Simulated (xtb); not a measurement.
# C4H8BO− (SMILES C=CC1C[BH2-]O1) at GFN1-xTB

Aim: the energy change on altering one bond length of C4H8BO− at GFN1-xTB, from 2 runs. 

The results are computed with xtb 6.7.1.

## (1) The system as given

C4H8BO− has 14 atoms, charge -1, and is taken as a singlet. SMILES: `C=CC1C[BH2-]O1`. The shape is that of a GFN2-xTB optimisation. This is one conformer, not always the lowest.

Bond lengths: C1–C2 1.324 Å, C2–C3 1.493 Å, C3–C4 1.539 Å, C4–B5 1.650 Å, C3–O6 1.397 Å, B5–O6 1.558 Å, C1–H7 1.080 Å, C1–H8 1.081 Å, C2–H9 1.084 Å, C3–H10 1.112 Å, C4–H11 1.095 Å, C4–H12 1.094 Å, B5–H13 1.216 Å, B5–H14 1.215 Å. Some angles: C1–C2–C3 125.7°, C2–C3–C4 111.9°, C2–C3–O6 114.2°, C4–C3–O6 97.9°, C3–C4–B5 83.1°, C4–B5–O6 87.4°, C3–O6–B5 91.3°, C1–C2–H9 120.3°, C3–C2–H9 113.9°, C2–C1–H7 121.5°.

## (2) Energy and gradient at GFN1-xTB

File input.xyz:

```xyz
14
start
C     -0.50330000    -1.06135000     2.12783000
C     -0.56492000    -0.10969000     1.20885000
C      0.48288000     0.18302000     0.18655000
C      0.10050000    -0.36241000    -1.20124000
B      0.32702000     1.20658000    -1.65954000
O      0.58557000     1.53299000    -0.15820000
H      0.37134000    -1.68535000     2.23725000
H     -1.31840000    -1.27396000     2.80581000
H     -1.45204000     0.50624000     1.11801000
H      1.45775000    -0.21788000     0.54171000
H     -0.92031000    -0.75739000    -1.22026000
H      0.77212000    -1.15355000    -1.54813000
H      1.31224000     1.41123000    -2.34292000
H     -0.65045000     1.78153000    -2.09571000
```

Launch:

```
$ xtb input.xyz --grad -c -1 --gfn 1 > run.log
```

The program printed:

```text
* xtb version 6.7.1
[...]
          :  # basis functions                  40          :
[...]
          :  # electrons                        34          :
[...]
          :  Hamiltonian                  GFN1-xTB          :
[...]
          :  net charge                         -1          :
          :  unpaired electrons                  0          :
[...]
   *** convergence criteria satisfied after 10 iterations ***
[...]
         ::                     SUMMARY                     ::
         :::::::::::::::::::::::::::::::::::::::::::::::::::::
         :: total energy             -19.060365531246 Eh    ::
         :: gradient norm              0.018509151044 Eh/a0 ::
         :: HOMO-LUMO gap              2.909443814715 eV    ::
         ::.................................................::
         :: SCC energy               -19.273672509602 Eh    ::
         :: -> electrostatic           0.161818354185 Eh    ::
         :: repulsion energy           0.218022405979 Eh    ::
         :: dispersion energy         -0.004715427623 Eh    ::
         :: halogen bond corr.         0.000000000000 Eh    ::
         :: add. restraining           0.000000000000 Eh    ::
         :: total charge              -1.000000000000 e     ::
         :::::::::::::::::::::::::::::::::::::::::::::::::::::
[...]
        17        2.0000           -0.1873188              -5.0972 (HOMO)
        18                         -0.0803987              -2.1878 (LUMO)
[...]
     #   Z sym  total        # sym  WBO       # sym  WBO       # sym  WBO
 ---------------------------------------------------------------------------
     1   6 C    3.981 --     2 C    1.938     8 H    0.981     7 H    0.980
     2   6 C    3.980 --     1 C    1.938     3 C    1.007     9 H    0.971
     3   6 C    3.952 --     2 C    1.007     6 O    0.993    10 H    0.960
                             4 C    0.947
     4   6 C    3.900 --    12 H    0.983    11 H    0.983     3 C    0.947
                             5 B    0.893
     5   5 B    3.554 --    14 H    0.937    13 H    0.936     4 C    0.893
                             6 O    0.759
     6   8 O    1.890 --     3 C    0.993     5 B    0.759
     7   1 H    1.010 --     1 C    0.980
     8   1 H    1.011 --     1 C    0.981
     9   1 H    1.014 --     2 C    0.971
    10   1 H    1.020 --     3 C    0.960
[...]
          | TOTAL ENERGY              -19.060365531246 Eh   |
          | GRADIENT NORM               0.018509151044 Eh/α |
          | HOMO-LUMO GAP               2.909443814715 eV   |
           -------------------------------------------------
[...]
```

Standard error:

```text
normal termination of xtb
```

Run time: 0.029 s. Hardware: 1 thread of Intel Xeon 6975P-C (Granite Rapids), shared host.

## (3) The distorted shape, same level

File .CHRG:

```
-1
```

File .UHF:

```
0
```

File input.xyz:

```xyz
14

C     -0.09573200    -0.95504000     1.78882500
C     -0.15735200    -0.00338000     0.86984500
C      0.89044800     0.28933000    -0.15245500
C      0.50806800    -0.25610000    -1.54024500
B      0.73458800     1.31289000    -1.99854500
O      0.99313800     1.63930000    -0.49720500
H      0.77890800    -1.57904000     1.89824500
H     -1.31840000    -1.27396000     2.80581000
H     -1.04447200     0.61255000     0.77900500
H      1.86531800    -0.11157000     0.20270500
H     -0.51274200    -0.65108000    -1.55926500
H      1.17968800    -1.04724000    -1.88713500
H      1.71980800     1.51754000    -2.68192500
H     -0.24288200     1.88784000    -2.43471500
```

Launch:

```
$ xtb input.xyz --json --gfn1 --grad > out.txt 2> xtb.err
```

The program printed, shortened:

```text
* xtb version 6.7.1
[...]
[WARNING] Please study the warnings concerning your input carefully
-1- prog_main_parseArguments: The use of '--gfn1' is discouraged, please use '--gfn 1' next time
########################################################################
[...]
          :  # basis functions                  40          :
[...]
          :  # electrons                        34          :
[...]
          :  Hamiltonian                  GFN1-xTB          :
[...]
          :  net charge                         -1          :
          :  unpaired electrons                  0          :
[...]
   *** convergence criteria satisfied after 10 iterations ***
[...]
         ::                     SUMMARY                     ::
         :::::::::::::::::::::::::::::::::::::::::::::::::::::
         :: total energy             -18.988279924592 Eh    ::
         :: gradient norm              0.113973881154 Eh/a0 ::
         :: HOMO-LUMO gap              2.947285786954 eV    ::
         ::.................................................::
         :: SCC energy               -19.183893447277 Eh    ::
         :: -> electrostatic           0.157435699860 Eh    ::
         :: repulsion energy           0.200487500661 Eh    ::
         :: dispersion energy         -0.004873977976 Eh    ::
         :: halogen bond corr.         0.000000000000 Eh    ::
         :: add. restraining           0.000000000000 Eh    ::
         :: total charge              -1.000000000000 e     ::
         :::::::::::::::::::::::::::::::::::::::::::::::::::::
[...]
        17        2.0000           -0.1941653              -5.2835 (HOMO)
        18                         -0.0858545              -2.3362 (LUMO)
[...]
          | TOTAL ENERGY              -18.988279924592 Eh   |
          | GRADIENT NORM               0.113973881154 Eh/α |
          | HOMO-LUMO GAP               2.947285786954 eV   |
           -------------------------------------------------
[...]
```

Standard error:

```text
normal termination of xtb
```

Run time: 0.029 s. Hardware: 1 thread of Intel Xeon 6975P-C (Granite Rapids), shared host.

## (4) Outcome

At GFN1-xTB:

| quantity | value |
| --- | --- |
| first shape: total energy | -19.06037 Eh |
| first shape: HOMO energy | -5.10 eV |
| first shape: LUMO energy | -2.19 eV |
| first shape: HOMO–LUMO gap | 2.91 eV |
| first shape: dispersion energy | -12.38 kJ/mol |
| first shape: largest force on an atom | 0.577 eV/Å |
| distorted shape: total energy | -18.98828 Eh |
| distorted shape: HOMO energy | -5.28 eV |
| distorted shape: LUMO energy | -2.34 eV |
| distorted shape: HOMO–LUMO gap | 2.95 eV |
| distorted shape: dispersion energy | -12.80 kJ/mol |
| distorted shape: largest force on an atom | 4.540 eV/Å |
| energy change with the C1–H8 bond stretched from 1.081 to 1.622 Å | 1.962 eV |

What this shows: With the C1–H8 bond stretched from 1.081 to 1.622 Å the energy rises by 1.96 eV (45 kcal/mol). The first shape isn't relaxed at this level, so the change isn't measured from a minimum. The largest force (first shape) is 0.58 eV/Å: the shape isn't a stationary point for this species at this level. Mulliken charges (first shape) run from -0.60 on O6 to +0.25 on C3.
